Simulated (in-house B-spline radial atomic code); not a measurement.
# Sg²⁰⁺: ionisation energy by several methods

Aim: the ionisation energy of Sg²⁰⁺ by several methods, each as the difference of two self-consistent energies (Sg²⁰⁺ and the next ion, [Xe] 4f14 5d10 5f5 6s2).

Program: in-house B-spline radial atomic code version 1. Level of theory: scalar-relativistic (X2C), several functionals, spin-polarised; spherical all-electron atom at the radial basis limit. These are calculated values, not measurements, unless marked.

## Step 1: What is computed

- element: seaborgium (Z = 106)
- charge: +20
- electrons: 86
- configuration: [Xe] 4f14 5d10 5f6 6s2
- nucleus: Fermi, rms radius 5.967 fm

Outer shells as boxes (Hund's rule):

[Xe] 4f14 5d10 5f6 6s2
```
[Xe] core
4f [↑↓][↑↓][↑↓][↑↓][↑↓][↑↓][↑↓]
5d [↑↓][↑↓][↑↓][↑↓][↑↓]
5f [↑ ][↑ ][↑ ][↑ ][↑ ][↑ ][  ]
6s [↑↓]
```

Where spins are not typed, each open shell is filled with up spins first.

The configuration is taken from the isoelectronic series, and need not be the lowest at this charge.

## Step 2: AM05, a GGA

Settings, as recorded:

```ini
Z = 106
electrons = 86.0
configuration = [Xe] 4f14 5d10 5f6 6s2
hamiltonian = x2c
method = am05
spin_polarised = True
nucleus = fermi
rms_radius = 5.966643181944908
mass_number = 269
atomic_mass = 269.128495
speed_of_light = 137.035999084
```

Main fields of the result record, rounded:

```text
{
  "status": "converged",
  "scf [iteration, energy, orbital gradient]": [
    [1, -40316.3712409, 3.11],
    [2, -40362.3750002, 1.13],
    [3, -40374.5954349, 0.305],
    [4, -40375.3444916, 0.0859],
    [5, -40375.3994086, 0.0355],
    [6, -40375.4089325, 0.0107],
    [7, -40375.4098718, 0.000131],
    [8, -40375.4098719, 7.93e-06],
    [9, -40375.4098719, 2.28e-07]
  ],
  "energy [hartree]": {"total": -40375.4098719, "kinetic": 54554.0997659, "nuclear": -107608.579998, "coulomb": 13281.3088465, "xc": -602.238486066},
  "orbitals [hartree, bohr; first row names the columns]": [
    ["name", "occ", "eps", "<r>", "<r^2>", "<1/r>", "r_max"],
    ["1s up", 1.0, -6066.3486, 0.0098495, 0.00014525, 198.65, 0.0049382],
    ["1s down", 1.0, -6066.3491, 0.0098495, 0.00014525, 198.65, 0.0049382],
    ["2s up", 1.0, -1215.0017, 0.044413, 0.002418, 48.943, 0.037896],
    ["2s down", 1.0, -1214.9978, 0.044412, 0.0024179, 48.943, 0.037896],
    ["2p up", 3.0, -964.47852, 0.043549, 0.0023518, 30.259, 0.033185],
    ["2p down", 3.0, -964.47461, 0.043548, 0.0023517, 30.259, 0.033185],
    ["3s up", 1.0, -332.75815, 0.11757, 0.016007, 16.672, 0.10965],
    ["3s down", 1.0, -332.69499, 0.11756, 0.016005, 16.674, 0.10965],
    ["3p up", 3.0, -265.05417, 0.12458, 0.018151, 11.831, 0.11523],
    ["3p down", 3.0, -264.98682, 0.12457, 0.018149, 11.832, 0.11522],
    ["3d up", 5.0, -213.57047, 0.11579, 0.015668, 10.343, 0.095572],
    ["3d down", 5.0, -213.51429, 0.11578, 0.015664, 10.345, 0.09556],
    ["4s up", 1.0, -103.71212, 0.25266, 0.072299, 6.9339, 0.24302],
    ["4s down", 1.0, -103.66804, 0.25267, 0.0723, 6.9323, 0.24306],
    ["4p up", 3.0, -81.552215, 0.27709, 0.087385, 5.2932, 0.26521],
    ["4p down", 3.0, -81.511123, 0.27704, 0.087346, 5.2933, 0.26524],
    ["4d up", 5.0, -62.213492, 0.28804, 0.095423, 4.6307, 0.2694],
    ["4d down", 5.0, -62.167311, 0.28793, 0.095328, 4.6316, 0.26943],
    ["5s up", 1.0, -37.264116, 0.50107, 0.28073, 3.1482, 0.48656],
    ["5s down", 1.0, -37.087968, 0.50018, 0.27979, 3.1574, 0.48591],
    ["5p up", 3.0, -29.777567, 0.56355, 0.3559, 2.5068, 0.54418],
    ["5p down", 3.0, -29.571759, 0.56261, 0.35481, 2.513, 0.54334],
    ["4f up", 7.0, -44.312575, 0.27527, 0.087538, 4.2625, 0.22764],
    ["4f down", 7.0, -44.247804, 0.27515, 0.087429, 4.2632, 0.22774],
    ["5d up", 5.0, -22.736691, 0.6302, 0.44769, 2.1366, 0.5995],
    ["5d down", 5.0, -22.514623, 0.62947, 0.44686, 2.1405, 0.59838],
    ["5f up", 6.0, -16.215599, 0.71306, 0.57894, 1.801, 0.65612],
    ["6s up", 1.0, -17.291342, 0.93184, 0.9619, 1.5689, 0.92183],
    ["6s down", 1.0, -17.098903, 0.93583, 0.97006, 1.5592, 0.92325]
  ],
  "sum_r [bohr^k]": {"-1": 1092.815, "1": 28.23493, "2": 15.73512},
  "radius_at_0.001 [bohr]": 1.869,
  "radius_enclosing [bohr]": {"0.5": 0.2471, "0.9": 0.722, "0.99": 1.144},
  "slater [hartree]": {
    "F0(5f up,5f up)": 1.2586,
    "F2(5f up,5f up)": 0.65488,
    "F4(5f up,5f up)": 0.44373,
    "F6(5f up,5f up)": 0.33289,
    "F0(5f up,6s up)": 1.0634,
    "G3(5f up,6s up)": 0.25839,
    "F0(5f up,6s down)": 1.0604,
    "F0(6s up,6s up)": 0.96125,
    "F0(6s up,6s down)": 0.95924,
    "F0(6s down,6s down)": 0.95724
  },
  "ionisation_energy [hartree]": 16.7743396
}
```

Run time: 0.55 s. Hardware: 1 thread, shared host.

The run also solves the next ion with the same method; the record keeps the difference, ionisation_energy. radius_at_0.001 is where the density falls to 0.001 electrons per bohr³.

Radial density 4πr²n(r) and radial functions P(r) = rR(r):

```tsv
r (bohr)	4πr²n	5f up	6s down
0.00122	97.95	0.0000	0.2201
0.00185	130.5	0.0000	0.2482
0.00281	162.0	0.0000	0.2642
0.00425	181.0	0.0000	0.2540
0.00644	176.0	0.0001	0.1978
0.00976	150.1	0.0005	0.0766
0.0148	139.8	0.0019	-0.1055
0.0224	182.0	0.0078	-0.2775
0.0339	218.8	0.0290	-0.2783
0.0514	178.5	0.0964	0.0312
0.0779	194.2	0.2673	0.4027
0.118	194.8	0.5664	0.1555
0.179	142.5	0.7885	-0.5296
0.271	149.0	0.4293	-0.0859
0.410	64.48	-0.6081	0.7979
0.622	53.02	-1.3380	-0.3098
0.942	16.05	-0.9506	-1.3066
1.43	1.009	-0.2411	-0.5272
2.16	0.004323	-0.0152	-0.0389
3.28	1.940e-07	-0.0001	-0.0003
```

On the record's full grid the radial density has clear maxima near r = 0.0052, 0.034, 0.096, 0.22 bohr.

## Step 3: LDA (PW92)

Settings: those of step 2 with these lines changed.

```diff
@@ -4,3 +4,3 @@
 hamiltonian = x2c
-method = am05
+method = lda,pw
 spin_polarised = True
```

Main fields:

```text
{
  "status": "converged",
  "iterations": 9,
  "energy [hartree]": {"total": -40372.8903985, "kinetic": 54540.5512407, "nuclear": -107594.649838, "coulomb": 13280.8875031, "xc": -599.679304029},
  "orbitals [hartree, bohr; first row names the columns]": [
    ["name", "occ", "eps", "<r>"],
    ["1s up", 1.0, -6065.914, 0.0098514],
    ["1s down", 1.0, -6065.9146, 0.0098514],
    ["2s up", 1.0, -1214.8673, 0.044418],
    ["2s down", 1.0, -1214.8631, 0.044418],
    ["2p up", 3.0, -964.55334, 0.043546],
    ["2p down", 3.0, -964.54918, 0.043546],
    ["3s up", 1.0, -332.72558, 0.11759],
    ["3s down", 1.0, -332.66255, 0.11758],
    ["3p up", 3.0, -265.07813, 0.12458],
    ["3p down", 3.0, -265.01132, 0.12457],
    ["3d up", 5.0, -213.58844, 0.11579],
    ["3d down", 5.0, -213.53237, 0.11578],
    ["4s up", 1.0, -103.705, 0.25269],
    ["4s down", 1.0, -103.65981, 0.2527],
    ["4p up", 3.0, -81.562826, 0.27711],
    ["4p down", 3.0, -81.520078, 0.27706],
    ["4d up", 5.0, -62.225025, 0.28807],
    ["4d down", 5.0, -62.177442, 0.28795],
    ["5s up", 1.0, -37.270991, 0.50094],
    ["5s down", 1.0, -37.09501, 0.50007],
    ["5p up", 3.0, -29.781933, 0.56338],
    ["5p down", 3.0, -29.576977, 0.56254],
    ["4f up", 7.0, -44.324345, 0.27529],
    ["4f down", 7.0, -44.259318, 0.27516],
    ["5d up", 5.0, -22.738033, 0.63017],
    ["5d down", 5.0, -22.519297, 0.6297],
    ["5f up", 6.0, -16.218948, 0.71348],
    ["6s up", 1.0, -17.306178, 0.93298],
    ["6s down", 1.0, -17.129512, 0.93666]
  ],
  "sum_r [bohr^k]": {"-1": 1092.626, "1": 28.23998, "2": 15.74546},
  "ionisation_energy [hartree]": 16.7776538
}
```

Wall time 0.35 s (1 thread, shared host).

## Step 4: PBEsol, a GGA

Settings: those of step 3 with these lines changed.

```diff
@@ -4,3 +4,3 @@
 hamiltonian = x2c
-method = lda,pw
+method = pbesol
 spin_polarised = True
```

Main fields:

```text
{
  "status": "converged",
  "iterations": 9,
  "energy [hartree]": {"total": -40385.9599209, "kinetic": 54585.8130932, "nuclear": -107640.932719, "coulomb": 13282.0573372, "xc": -612.897631917},
  "orbitals [hartree, bohr; first row names the columns]": [
    ["name", "occ", "eps", "<r>"],
    ["1s up", 1.0, -6069.1524, 0.0098449],
    ["1s down", 1.0, -6069.153, 0.0098449],
    ["2s up", 1.0, -1215.4894, 0.044396],
    ["2s down", 1.0, -1215.4865, 0.044396],
    ["2p up", 3.0, -964.60144, 0.043542],
    ["2p down", 3.0, -964.59837, 0.043542],
    ["3s up", 1.0, -332.8882, 0.11753],
    ["3s down", 1.0, -332.82426, 0.11752],
    ["3p up", 3.0, -265.08507, 0.12456],
    ["3p down", 3.0, -265.01643, 0.12455],
    ["3d up", 5.0, -213.56357, 0.11579],
    ["3d down", 5.0, -213.50712, 0.11577],
    ["4s up", 1.0, -103.7617, 0.25257],
    ["4s down", 1.0, -103.72032, 0.2526],
    ["4p up", 3.0, -81.571518, 0.277],
    ["4p down", 3.0, -81.535014, 0.27696],
    ["4d up", 5.0, -62.212693, 0.28798],
    ["4d down", 5.0, -62.171307, 0.28787],
    ["5s up", 1.0, -37.265946, 0.50122],
    ["5s down", 1.0, -37.087488, 0.50021],
    ["5p up", 3.0, -29.783704, 0.56364],
    ["5p down", 3.0, -29.571075, 0.5626],
    ["4f up", 7.0, -44.302537, 0.27525],
    ["4f down", 7.0, -44.240067, 0.27515],
    ["5d up", 5.0, -22.740848, 0.63022],
    ["5d down", 5.0, -22.510064, 0.62946],
    ["5f up", 6.0, -16.215759, 0.71314],
    ["6s up", 1.0, -17.286753, 0.93231],
    ["6s down", 1.0, -17.091957, 0.93631]
  ],
  "sum_r [bohr^k]": {"-1": 1093.208, "1": 28.23499, "2": 15.73649},
  "ionisation_energy [hartree]": 16.7741852
}
```

Run time: 0.35 s. Hardware: 1 thread, shared host.

## Step 5: PW91, a GGA

Settings: those of step 4 with these lines changed.

```diff
@@ -4,3 +4,3 @@
 hamiltonian = x2c
-method = pbesol
+method = pw91,pw91
 spin_polarised = True
```

Main fields:

```text
{
  "status": "converged",
  "iterations": 9,
  "energy [hartree]": {"total": -40399.4211433, "kinetic": 54618.5404895, "nuclear": -107675.130248, "coulomb": 13283.6663559, "xc": -626.497740311},
  "orbitals [hartree, bohr; first row names the columns]": [
    ["name", "occ", "eps", "<r>"],
    ["1s up", 1.0, -6071.9961, 0.0098406],
    ["1s down", 1.0, -6071.9967, 0.0098406],
    ["2s up", 1.0, -1216.0385, 0.044381],
    ["2s down", 1.0, -1216.0361, 0.04438],
    ["2p up", 3.0, -964.82154, 0.043535],
    ["2p down", 3.0, -964.819, 0.043534],
    ["3s up", 1.0, -333.03824, 0.11749],
    ["3s down", 1.0, -332.97409, 0.11748],
    ["3p up", 3.0, -265.14828, 0.12453],
    ["3p down", 3.0, -265.07909, 0.12452],
    ["3d up", 5.0, -213.59547, 0.11577],
    ["3d down", 5.0, -213.53908, 0.11576],
    ["4s up", 1.0, -103.81757, 0.25249],
    ["4s down", 1.0, -103.77808, 0.25252],
    ["4p up", 3.0, -81.600567, 0.27691],
    ["4p down", 3.0, -81.567212, 0.27689],
    ["4d up", 5.0, -62.22618, 0.28791],
    ["4d down", 5.0, -62.188066, 0.28782],
    ["5s up", 1.0, -37.277603, 0.50126],
    ["5s down", 1.0, -37.098287, 0.50018],
    ["5p up", 3.0, -29.795641, 0.56363],
    ["5p down", 3.0, -29.579677, 0.56255],
    ["4f up", 7.0, -44.307515, 0.27522],
    ["4f down", 7.0, -44.246736, 0.27512],
    ["5d up", 5.0, -22.749951, 0.63012],
    ["5d down", 5.0, -22.515222, 0.62941],
    ["5f up", 6.0, -16.220768, 0.71315],
    ["6s up", 1.0, -17.288768, 0.93296],
    ["6s down", 1.0, -17.097793, 0.9372]
  ],
  "sum_r [bohr^k]": {"-1": 1093.614, "1": 28.23361, "2": 15.73737},
  "ionisation_energy [hartree]": 16.779114
}
```

Run time: 0.35 s. Hardware: 1 thread, shared host.

## Step 6: LDA (VWN5)

Settings: those of step 5 with these lines changed.

```diff
@@ -4,3 +4,3 @@
 hamiltonian = x2c
-method = pw91,pw91
+method = lda,vwn
 spin_polarised = True
```

Main fields:

```text
{
  "status": "converged",
  "iterations": 9,
  "energy [hartree]": {"total": -40372.9276941, "kinetic": 54540.5445235, "nuclear": -107594.642373, "coulomb": 13280.8867107, "xc": -599.716555711},
  "orbitals [hartree, bohr; first row names the columns]": [
    ["name", "occ", "eps", "<r>"],
    ["1s up", 1.0, -6065.9142, 0.0098514],
    ["1s down", 1.0, -6065.9148, 0.0098514],
    ["2s up", 1.0, -1214.8675, 0.044418],
    ["2s down", 1.0, -1214.8634, 0.044418],
    ["2p up", 3.0, -964.55361, 0.043546],
    ["2p down", 3.0, -964.54946, 0.043546],
    ["3s up", 1.0, -332.72593, 0.11759],
    ["3s down", 1.0, -332.66291, 0.11758],
    ["3p up", 3.0, -265.07849, 0.12458],
    ["3p down", 3.0, -265.01169, 0.12457],
    ["3d up", 5.0, -213.5888, 0.11579],
    ["3d down", 5.0, -213.53274, 0.11578],
    ["4s up", 1.0, -103.70542, 0.25269],
    ["4s down", 1.0, -103.66025, 0.2527],
    ["4p up", 3.0, -81.563264, 0.27711],
    ["4p down", 3.0, -81.520525, 0.27706],
    ["4d up", 5.0, -62.225466, 0.28807],
    ["4d down", 5.0, -62.177895, 0.28795],
    ["5s up", 1.0, -37.271473, 0.50094],
    ["5s down", 1.0, -37.095522, 0.50007],
    ["5p up", 3.0, -29.782421, 0.56338],
    ["5p down", 3.0, -29.577486, 0.56254],
    ["4f up", 7.0, -44.324784, 0.27529],
    ["4f down", 7.0, -44.259771, 0.27516],
    ["5d up", 5.0, -22.738527, 0.63017],
    ["5d down", 5.0, -22.51979, 0.62969],
    ["5f up", 6.0, -16.219447, 0.71348],
    ["6s up", 1.0, -17.306683, 0.93297],
    ["6s down", 1.0, -17.129815, 0.93665]
  ],
  "sum_r [bohr^k]": {"-1": 1092.626, "1": 28.23997, "2": 15.74541},
  "ionisation_energy [hartree]": 16.7781539
}
```

It took 0.33 s on 1 thread, shared host.

## Step 7: Results

| method | rung | total energy (hartree) | ΔSCF (eV) | −ε highest (eV) |
| --- | --- | --- | --- | --- |
| LDA (PW92) | LDA | -40372.8904 | 456.54 | 441.34 (5f up) |
| LDA (VWN5) | LDA | -40372.9277 | 456.56 | 441.35 (5f up) |
| AM05 | GGA | -40375.4099 | 456.45 | 441.25 (5f up) |
| PBEsol | GGA | -40385.9599 | 456.45 | 441.25 (5f up) |
| PW91 | GGA | -40399.4211 | 456.58 | 441.39 (5f up) |

**Reading.** For the ionisation energy the methods span 0.13 eV, from PBEsol (456.45 eV) to PW91 (456.58 eV), which is 0.029 % of the mean. No tabulated value is at hand. Relativistic terms that a run leaves out are large in so heavy an atom. For the semilocal functionals minus the highest level recovers only 97 % of their own ΔSCF value, a mark of self-interaction.

Members of this set that are not shown: 2 used exact exchange with fractional occupations of an open shell, which is unsound here.

What each method cost (CPU seconds, one thread, shared host; runs marked * also made radial tables):

| method | CPU time |
| --- | --- |
| LDA (VWN5) | 0.33 s |
| LDA (PW92)* | 0.35 s |
| PBEsol | 0.35 s |
| PW91 | 0.35 s |
| AM05* | 0.55 s |
